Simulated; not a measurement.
# C on a two-dimensional sheet of NbSeS of the 1H type: a line through a two-coordinate scan, part 4 of 4

One line of a two-coordinate grid on C on a two-dimensional sheet of NbSeS of the 1H type (3 atoms of substrate and one adsorbate in a 1 × 1 cell): position of C4 along the long diagonal of the hexagonal surface cell, from above S2 is varied, at height of C4 above the plane of S2 = 0.84 Å.

DFT PBE+D3(BJ), scalar-relativistic, plane waves, PAW. Earlier steps stand in the parts before.

### 8 Grid point (4.55 Å, 0.84 Å)

Input file input.yaml:

```yaml
crystal:
  lattice:
    - [3.3773692121, 0.0, 0.0]
    - [-1.688684606, 2.9248875357, 0.0]
    - [0.0, 0.0, 20.2427109261]
  atoms:
    - { symbol: Nb, position: [0.0, 0.0, 0.2833078999] }
    - { symbol: S, position: [0.3333333333, 0.6666666667, 0.3577935264] }
    - { symbol: Se, position: [0.3333333333, 0.6666666667, 0.1976019919] }
    - { symbol: C, position: [1.1111111111, -0.1111111111, 0.3992899447], spin: 2.0 }
basis:
  ecutwfc: 420
kpoints:
  mp_grid: { grid: [9, 9, 1] }
hamiltonian:
  xc: pbe
  dispersion: d3bj
scf:
  occupations: { method: gaussian, width: 0.1 }
output:
  forces: true
  eigenvalues: true
  populations: true
magnetization:
  spin_polarized: true
efield:
  axis: 3
  dipole_correction: true
  ramp_width: 0.04
```

On the command line:

```console
$ dft run input.yaml --threads 1 --pin off --max-ram 3072MiB --backend cpu --events-out ev --progress --plain --runs-dir out
```

The log of the run:

```text
[... 49 lines left out ...]
SCF 1 converged in 14 iterations: F = -11173.363685 eV  dr2 = 5.16e-11
WARN: the starting moments were not kept: the SCF closed with an absolute magnetisation of 1.2e-5 μB, where they sum to 2 μB in size (1 site). That is at most 0.1 of that sum. Measured as dr2_m measures the in/out step, that magnetisation stands 1.9e-11 eV from none, at or under the dr2_threshold of 1.0e-7 eV: it is no larger than a step whose dr2_m would equal this threshold. The system may hold no moment; this SCF shows only that its start led to no more than that. To try another start: raise the starting moments (crystal.atoms[].spin, magnetization.per_species, magnetization.initial_magnetization, or on a non-collinear deck that types none of these the spinor_matrix: blocks that start its atoms; where the total moment is fixed, keep their sum and leave initial_magnetization as it is; typed ones take the place of any that the run laid by itself, positive ones on a crystal's lanthanoids without a Hubbard term where scf.initial_density.shell_occupations: [] is typed) or, if the notice of its spin-set hold's release reads "site moments contracting" or "site moments show no strong build", lengthen the hold (scf.mixing.spin_hold: { on: { confirm: 4 } }). Each may lead to a state that holds a moment. A second SCF, from the converged charge density, with the starting moments and any scf.initial_density.shell_occupations laid on it anew, would have followed, and was not run: the deck does not ask for one (magnetization.retry_lost_moments is false, the default). To let it run, set magnetization.retry_lost_moments: true and run the deck again, where that key's refused combinations let it; where memory then withholds it, that run's warning says so.
SCF converged after 14 iterations
Magnetization: -0.0000 μB (19.5000 up, 19.5000 down)
Absolute magnetization: 0.0000 μB (∫|ρ↑−ρ↓|, with the PAW one-centre terms)
Spin contamination: 0.0000 ħ² per cell (⟨S²⟩ above its minimum at these occupations)
Per-site moments (μB) at R_I (Å): [(1.4738570681324985e-6, 1.0048918347200644), (-9.109658801892031e-8, 0.6384388769445563), (-2.201464817059261e-6, 1.076629324711468), (-2.0163417111092485e-6, 0.6384388769445563)]
Free energy (F): -11173.363685 eV
Harris-Foulkes:  -11173.363685 eV  (|F-HF|=5.66e-10)
Internal energy: -11173.354813 eV  (E = F + TS)
E sigma→0 (E₀):  -11173.359249 eV
Entropy (-TS):   -0.008872 eV (-2.218 meV/atom)
Fermi energy:    -0.369806 eV
Dipole field:    D = -0.082908 V/Å  (p = -0.091620 e·Å, saw-weighted, corrected)
Work function:   Φ+ = 6.8418 eV   Φ− = 5.1635 eV
Levels:          The Fermi level and band energies are counted from a zero that moves with the ramp; work functions are not
--- Per-component energies (eV) ---
  E_band       = -914.610535
  E_kinetic    = 709.333947
  E_local      = -29093.739475  (includes V_loc(G=0)·N_el)
  E_nonlocal   = -418.891178
  E_hartree    = 14124.149733
  E_xc         = -425.564631
  E_vxc        = -458.972897  (∫ρ·V_xc dr)
  E_paw        = -5683.342079  (= ΣΔE_a)
  E_vpaw       = 101.115678  (= ΣTr[D̂ρ^β])
  E_aug_tail   = -0.000581  (compensation charges beyond the density's cutoff)
  E_efield     = 0.003798  (sawtooth field / dipole correction)
  E_vefield    = -1.756000  (∫n·V_field dr)
  E_ewald      = 9615.915654
  E_disp       = -1.220000  (pairwise vdW)
  E_smearing   = -0.008872  (= −TS)
  E_closure    = 0.000000  (closes the sum)
  Σ components = -11173.363685   (vs F -11173.363685, Δ=0.00e0)
--- Forces (eV/Å), atoms counted from 1 ---
  atom   1  Nb     0.06481311    -0.03741987    -1.24408830
  atom   2  S      3.06866889    -1.77169681    -1.23274484
  atom   3  Se     0.00382102    -0.00220607     0.13322579
  atom   4  C     -3.13730350     1.81132302     2.34359719
  max |Σ_I F_I| component: 1.02e-5 eV/Å
--- Band table (eV; the first three rows and the last of 50) ---
  k-point 0 ↑: bands = ["-55.5927", "-47.8358", "-47.8350", "-47.8060", "-47.7974", "-47.7881", "-31.8074", "-31.5903", "-31.5377", "-17.9069", "-13.9995", "-9.3422", "-5.8141", "-4.2136", "-3.9914", "-3.0671", "-2.1223", "-1.9433", "-1.2123", "-0.7669", "0.4804", "1.8716", "1.9853", "2.5090", "2.9687"]
  k-point 1 ↑: bands = ["-55.5891", "-47.8357", "-47.8347", "-47.8061", "-47.7975", "-47.7879", "-31.7985", "-31.6262", "-31.5517", "-17.8112", "-13.8849", "-9.3603", "-6.0645", "-4.6355", "-3.9307", "-2.9868", "-2.2715", "-2.0283", "-1.2102", "-0.6336", "0.3454", "1.4525", "2.0675", "2.7731", "3.1263"]
  k-point 2 ↑: bands = ["-55.5800", "-47.8356", "-47.8338", "-47.8062", "-47.7976", "-47.7874", "-31.7789", "-31.7219", "-31.5780", "-17.5565", "-13.5725", "-9.5204", "-6.6585", "-4.9931", "-4.0410", "-3.2210", "-2.8080", "-2.0058", "-1.3390", "-0.6003", "0.5207", "1.3043", "2.2794", "3.2057", "3.4554"]
  k-point 24 ↓: bands = ["-55.5630", "-47.8346", "-47.8329", "-47.8066", "-47.7976", "-47.7869", "-31.8830", "-31.7159", "-31.6650", "-16.7578", "-12.8962", "-11.3639", "-6.7404", "-5.6267", "-5.2324", "-4.0473", "-2.1795", "-2.0742", "-1.3078", "0.9435", "1.2110", "2.2891", "2.4818", "3.9316", "4.9705"]
--- Löwdin populations: 4 sites ---
  site symbol       q [e]    m [muB]
     0     Nb     12.8089     0.0000
     1      S      5.2790     0.0000
     2     Se     16.0417    -0.0000
     3      C      4.5341    -0.0000
  spilling = 0.008623 (of n_electrons = 39.000000)
```

Wall time 30 s (1 thread of Intel Xeon Platinum 8488C (Sapphire Rapids), shared host); peak memory 0.6 GiB.

From the log: work function 6.84 eV (top face), 5.16 eV (bottom face); dipole along +c -0.092 e·Å per cell.

### 9 What came out

What follows sums up all 4 parts.

```
position of C4 along the long diagonal of the hexagonal surface cell, from above S2 (Å)  step  energy (eV)  slope (eV per Å)  magnetic moment (μB per cell)  work function of the top face (eV)  dipole moment (e·Å)
                                                                                   1.30     3         0.56              −3.0                           0.00                                5.64               −0.037
                                                                                   1.95     4         0.94               0.0                           0.00                                5.26               −0.004
                                                                                   2.60     5         0.41              −0.9                           0.59                                5.71               −0.031
                                                                                   3.25     6        0.016              −0.3                           0.93                                6.30               −0.069
                                                                                   3.90     7         0.22               0.0                          −0.20                                5.78               −0.056
                                                                                   4.55     8         0.00               3.6                           0.00                                6.84               −0.092
```

Energies count from the lowest point of the line. Slopes come from the forces (and the stress, where the cell changes), not from differences of energies.

The lowest point of the line is at 4.55 Å. The highest point computed, at 1.95 Å, lies 0.94 eV above the lowest. This is one cut through a surface in two coordinates; it holds the lowest point sampled, which need not be a minimum. Between some neighbouring points the energy changes steeply, from close contacts of the rigid frames or a change of state; the map doesn't tell which. The host is rigid and the atom is kept to this plane, so wells and barriers of the map are not those of diffusion. The gap on the mesh closes on part of the grid.
